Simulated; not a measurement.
# WC4: what a guessed cell relaxes into, part 2 of 3

The task: take a trial cell of WC4 to zero force and stress.

DFT PBE, scalar-relativistic, plane waves, PAW.

## 4. Another rough relaxation

The end of the coarse run is made exact in the group found at a tolerance of 0.06 Å and reduced to its primitive cell.

Input file input.yaml:

```yaml
crystal:
  lattice:
    - [3.5449138029, 0.0, 0.0]
    - [0.0, 3.5449138029, 0.0]
    - [0.0, 0.0, 3.5449138029]
  atoms:
    - { symbol: W, position: [0.0, 0.0, 0.0] }
    - { symbol: C, position: [0.3460821563, 0.3460821563, 0.3460821563] }
    - { symbol: C, position: [0.6539178437, 0.6539178437, 0.3460821563] }
    - { symbol: C, position: [0.3460821563, 0.6539178437, 0.6539178437] }
    - { symbol: C, position: [0.6539178437, 0.3460821563, 0.6539178437] }
basis:
  ecutwfc: 420
kpoints:
  mp_grid: { grid: [6, 6, 6] }
hamiltonian:
  xc: pbe
scf:
  occupations: { method: gaussian, width: 0.1 }
  lower_state_search: "off"
output:
  forces: true
  stress: true
  eigenvalues: true
relax:
  adjacent_minimum: "off"
  f_tol: 0.04
  max_steps: 70
  cell: { stress_tol: 0.4 }
```

On the command line:

```bash
> dft run input.yaml --threads 1 --pin off --max-ram 2560MiB --backend cpu --events-out ev --progress --plain --runs-dir out
```

Output:

```text
Warning: RAYON_NUM_THREADS=1 ignored (pool sized by the plan → 1); use --threads N
Engine: dft, aarch64-unknown-linux-gnu
Pseudopotentials: kind: paw
Pseudopotential: W, paw, valence charge 14, recommended cutoff 420 eV (normal), W.paw
Pseudopotential: C, paw, valence charge 4, recommended cutoff 420 eV (normal), C.paw
Functional definition: PBE
  parameter kappa = 0.804
  parameter beta = 0.06672455060314922
  exchange = pbe_x(kappa = kappa, mu = beta*pi^2/3)
  correlation = pbe_c(beta = beta)
Crystal: 5 atoms, lattice volume = 44.547 Å³
Basis set: ecut = 420 eV, 895 PW (Γ), exchange–correlation on 48×48×48 points (8 copies of the dense FFT grid, shifted against one another)
Bands: 20, of which v1, the nominal top of the filled ones, is band 15 counted from 1 (14 counted from 0)
Symmetry: 24 space group operations
Space group: P-43m (ITA 215), of the structure as read, at distance tolerance 3.5e-5 Å
k-points: 20 of 216 (time reversal used)
Non-local potential: W, projectors of the file, l = 0: 3, l = 1: 2, l = 2: 2, l = 3: 1
Non-local potential: C, projectors of the file, l = 0: 2, l = 1: 2, l = 2: 1
PAW form: soft (Blöchl's): semilocal exchange-correlation on the pseudo side does not see the compensation charge
PAW one-centre angular grid: W, 590 points (default); XC on 64 Gauss nodes
PAW one-centre angular grid: C, 110 points (default); XC on 64 Gauss nodes
Initial density: superposition of atomic densities (neutral atoms: chi_scale 0, normalization atom), corrected by the library's trained network
Initial wavefunctions: pseudopotential atomic-orbital guess
Functional: x = pbe(κ = 0.804, μ = 0.2195149727645171), c = pbe(β = 0.06672455060314922)
SCF iter   1: F=—  HF=-11378.978047 eV  |F-HF|=—  |Δ(HF+E_count)|=         —  Δρ=1.44e-2  dr2=2.61e-2  ethr=1.77e-3  ⟨swp⟩=5.5  Hψ=1942  notcnv=0
preconditioner: auto → Kerker (q_TF=auto, 2.554 Å⁻¹)  [metal: Δε(μ)=0.021 eV  Ē_g=9.864 eV  σ=0.100 eV  W_gap=0.12  n_scr=18 (ndim 8)  ℏωp=26.1 eV  f_vac=0.000  D(μ)=2.36/eV (n_scr^D=26)]
SCF iter   2: F=—  HF=-11378.981737 eV  |F-HF|=—  |Δ(HF+E_count)|=   3.69e-3  Δρ=8.30e-3  dr2=8.91e-3  ethr=8.72e-5  ⟨swp⟩=1.0  Hψ=560  notcnv=0
SCF iter   3: F=—  HF=-11378.984179 eV  |F-HF|=—  |Δ(HF+E_count)|=   2.44e-3  Δρ=5.20e-4  dr2=8.25e-5  ethr=2.97e-5  ⟨swp⟩=2.0  Hψ=613  notcnv=0
SCF iter   4: F=—  HF=-11378.984111 eV  |F-HF|=—  |Δ(HF+E_count)|=   6.77e-5  Δρ=9.38e-5  dr2=2.34e-6  ethr=2.75e-7  ⟨swp⟩=2.8  Hψ=693  notcnv=0
SCF iter   5: F=—  HF=-11378.984112 eV  |F-HF|=—  |Δ(HF+E_count)|=   1.28e-6  Δρ=2.67e-5  dr2=2.60e-7  ethr=7.81e-9  ⟨swp⟩=2.0  Hψ=633  notcnv=0
SCF iter   6: F=-11378.984112 eV  HF=-11378.984112 eV  |F-HF|=5.49e-10  |Δ(HF+E_count)|=   1.07e-7  Δρ=2.82e-6  dr2=3.25e-9  ethr=3.33e-10  ⟨swp⟩=6.1  Hψ=1487  notcnv=0
SCF 1 converged in 6 iterations: F = -11378.984112 eV  dr2 = 3.25e-9
relax step   1: F+E_penalty+E_count = -11378.98411230 eV  Δ(F+E_penalty+E_count) = +0.000e0 eV  max|allowed force component| = 3.887e-2 eV/Å  Δτ_max = 0.0000 Å  P = -0.255 GPa  Ω = 44.547 Å³  (6 SCF iters, dr2 threshold 1.00e-7 eV, accepted)
Initial density: handed on by an earlier stage of this run
Initial wavefunctions: pseudopotential atomic-orbital guess (no wavefunctions were taken with the density)
iter 1 solved again at ethr=3.66e-8 eV; its pass at ethr=3.10e-3 eV (dr2=1.10e-5 eV) is discarded
SCF iter   1: F=—  HF=-11378.984205 eV  |F-HF|=—  |Δ(HF+E_count)|=         —  Δρ=3.26e-6  dr2=5.19e-9  ethr=3.66e-8  ⟨swp⟩=3.1  Hψ=2976  notcnv=0
preconditioner: auto → Kerker (q_TF=auto, 2.554 Å⁻¹)  [metal: Δε(μ)=0.058 eV  Ē_g=9.870 eV  σ=0.100 eV  W_gap=0.31  n_scr=18 (ndim 8)  ℏωp=26.1 eV  f_vac=0.000  D(μ)=2.45/eV (n_scr^D=26)]
SCF iter   2: F=—  HF=-11378.984112 eV  |F-HF|=—  |Δ(HF+E_count)|=   9.25e-5  Δρ=1.92e-6  dr2=1.20e-9  ethr=1.73e-11  ⟨swp⟩=3.0  Hψ=881  notcnv=0
iter 3 did not close the SCF: its close was put off for the readings that it lacked (scf_convergence_deferred on its scf_iter line)
SCF iter   3: F=-11378.984112 eV  HF=-11378.984112 eV  |F-HF|=5.64e-11  |Δ(HF+E_count)|=  3.97e-10  Δρ=6.61e-7  dr2=2.13e-10  ethr=3.99e-12  ⟨swp⟩=2.0  Hψ=620  notcnv=0
iter 4 did not close the SCF: its close was put off for the readings that it lacked (scf_convergence_deferred on its scf_iter line)
SCF iter   4: F=-11378.984112 eV  HF=-11378.984112 eV  |F-HF|=1.64e-11  |Δ(HF+E_count)|=  1.64e-11  Δρ=3.81e-7  dr2=3.38e-11  ethr=1.00e-12  ⟨swp⟩=1.0  Hψ=400  notcnv=0
iter 5 did not close the SCF: its close was put off for the readings that it lacked (scf_convergence_deferred on its scf_iter line)
SCF iter   5: F=-11378.984112 eV  HF=-11378.984112 eV  |F-HF|=0.00e0  |Δ(HF+E_count)|=  2.91e-11  Δρ=1.08e-7  dr2=3.57e-12  ethr=1.00e-12  ⟨swp⟩=1.0  Hψ=400  notcnv=0
iter 6 did not close the SCF: its close was put off for the readings that it lacked (scf_convergence_deferred on its scf_iter line)
SCF iter   6: F=-11378.984112 eV  HF=-11378.984112 eV  |F-HF|=1.46e-11  |Δ(HF+E_count)|=  5.46e-12  Δρ=5.75e-8  dr2=8.65e-13  ethr=1.00e-12  ⟨swp⟩=1.0  Hψ=400  notcnv=0
SCF iter   7: F=-11378.984112 eV  HF=-11378.984112 eV  |F-HF|=1.82e-12  |Δ(HF+E_count)|=  7.28e-12  Δρ=1.88e-8  dr2=1.15e-13  ethr=1.00e-12  ⟨swp⟩=1.0  Hψ=880  notcnv=0
SCF 2 converged in 7 iterations: F = -11378.984112 eV  dr2 = 1.15e-13
relax step   2: F+E_penalty+E_count = -11378.98411230 eV  Δ(F+E_penalty+E_count) = -1.375e-9 eV  max|allowed force component| = 3.891e-2 eV/Å  Δτ_max = 0.0000 Å  P = -0.254 GPa  Ω = 44.547 Å³  stress off target by 2.54e-1 GPa  SCF on the basis re-selected at this cell (its energy is not comparable with the rows above)  (7 SCF iters)
basis re-selected at this cell: Δ(F+E_penalty+E_count) = -1.375e-9 eV, ΔP = +0.000 GPa vs the last step (what re-selecting the basis moved, of the pressure what is left beyond the Pulay correction that the steps carried, after the strain that the cell walked since its last selection, with what the two solves' SCF thresholds leave and, on support functions, any second-order correction that the steps lacked; it is no measure of the basis error at this ecutwfc). This SCF's stress stands 2.54e-1 GPa from its target on what of the cell is left free (relax.cell.stress_tol is 4.00e-1 GPa) and its largest allowed force component is 3.89e-2 eV/Å (relax.f_tol is 4.00e-2 eV/Å): within both
SCF converged after 7 iterations
Free energy (F): -11378.984112 eV
Harris-Foulkes:  -11378.984112 eV  (|F-HF|=1.82e-12)
Internal energy: -11378.971881 eV  (E = F + TS)
E sigma→0 (E₀):  -11378.977997 eV
Entropy (-TS):   -0.012231 eV (-2.446 meV/atom)
Fermi energy:    14.983445 eV
--- Per-component energies (eV) ---
  E_band       = -102.472190
  E_kinetic    = 805.451406
  E_local      = -1087.209450  (includes V_loc(G=0)·N_el)
  E_nonlocal   = 109.887718
  E_hartree    = 346.585625
  E_xc         = -456.999043
  E_vxc        = -474.270708  (∫ρ·V_xc dr)
  E_paw        = -8957.752108  (= ΣΔE_a)
  E_vpaw       = -149.502392  (= ΣTr[D̂ρ^β])
  E_aug_tail   = -0.000019  (compensation charges beyond the density's cutoff)
  E_ewald      = -2138.936011
  E_smearing   = -0.012231  (= −TS)
  E_closure    = -0.000000  (closes the sum)
  Σ components = -11378.984112   (vs F -11378.984112, Δ=0.00e0)
--- Forces (eV/Å), atoms counted from 1 ---
  atom   1  W     -0.00000000    -0.00000000     0.00000000
  atom   2  C     -0.03890968    -0.03890968    -0.03890968
  atom   3  C      0.03890968     0.03890968    -0.03890968
  atom   4  C     -0.03890968     0.03890968     0.03890968
  atom   5  C      0.03890968    -0.03890968     0.03890968
  max |Σ_I F_I| component: 2.08e-16 eV/Å
--- Stress (GPa, compression-positive) ---
       -0.254418      -0.000000       0.000000
       -0.000000      -0.254418       0.000000
        0.000000       0.000000      -0.254418
  P = ⅓ Tr σ = -0.2544 GPa (-2.544 kbar)
--- Band table (eV; the first three rows and the last of 20) ---
  k-point 0: bands = ["-60.3471", "-24.5445", "-24.5445", "-24.5445", "-6.4882", "4.8070", "5.9663", "5.9663", "5.9663", "8.2872", "8.2872", "11.1620", "11.1620", "11.1620", "15.7865", "15.7865", "17.3498", "17.3498", "17.3498", "19.4345"]
  k-point 1: bands = ["-60.3467", "-24.5618", "-24.5428", "-24.5428", "-6.3911", "3.7903", "5.9459", "5.9459", "6.2487", "8.5639", "9.6262", "11.0216", "11.0216", "11.2475", "14.5474", "15.8796", "16.8282", "17.0249", "17.0249", "20.0232"]
  k-point 2: bands = ["-60.3459", "-24.5963", "-24.5396", "-24.5396", "-6.1826", "2.4992", "5.8991", "5.8991", "6.8874", "9.3770", "10.8052", "10.8052", "11.3260", "11.8322", "12.5698", "15.3319", "16.3829", "16.3829", "16.4784", "21.0655"]
  k-point 19: bands = ["-60.3424", "-24.5962", "-24.5962", "-24.5962", "-5.5559", "3.1859", "3.1859", "3.1859", "9.3238", "9.3238", "9.3238", "10.5270", "14.8217", "14.8217", "15.5268", "15.5268", "15.5268", "16.3470", "16.3470", "20.3273"]
--- Relaxed structure (1 steps of the walk, 1 accepted, 1 SCFs on fresh bases) ---
  F+E_penalty+E_count = -11378.98411230 eV   max|allowed force component| = 3.891e-2 eV/Å   (the final SCF, on the basis selected at the relaxed cell)
  cell:  # Å, volume = 44.5469 Å³
    - [3.5449138029, 0.0, 0.0]
    - [0.0, 3.5449138029, 0.0]
    - [0.0, 0.0, 3.5449138029]
  atoms:
    - { symbol: W, position: [0.0, 0.0, 0.0] }
    - { symbol: C, position: [0.34608215629999994, 0.34608215629999994, 0.34608215629999994] }
    - { symbol: C, position: [0.6539178437, 0.6539178437, 0.34608215629999994] }
    - { symbol: C, position: [0.34608215629999994, 0.6539178437, 0.6539178437] }
    - { symbol: C, position: [0.6539178437, 0.34608215629999994, 0.6539178437] }
```

It took 3.3 s on 1 thread of Arm Neoverse V2, shared host; peak memory 0.3 GiB.

Step by step:

```csv
step,energy from step 1 (eV/cell),largest force component (eV/Å),pressure (GPa),volume (Å³)
1,0.0000,0.0389,-0.25,44.55
2,0.0000,0.0389,-0.25,44.55
```

Step 1 is the start. Step 2 repeats the geometry before it on a plane-wave basis chosen anew for that cell, so its energy need not be comparable with the rows above.

|  | before | after | change |
| --- | --- | --- | --- |
| a (Å) | 3.545 | 3.545 | 0.0 % |
| b (Å) | 3.545 | 3.545 | 0.0 % |
| c (Å) | 3.545 | 3.545 | 0.0 % |
| volume (Å³/atom) | 8.91 | 8.91 | 0.0 % |
| shortest distance (Å) | 1.543 | 1.543 | 0.0 % |
| space group (0.01 Å) | P-43m | P-43m | same |

Forces and stress were held to the start's 24 operations: a distortion of lower symmetry was not tested.

[end of part 2 of 3]
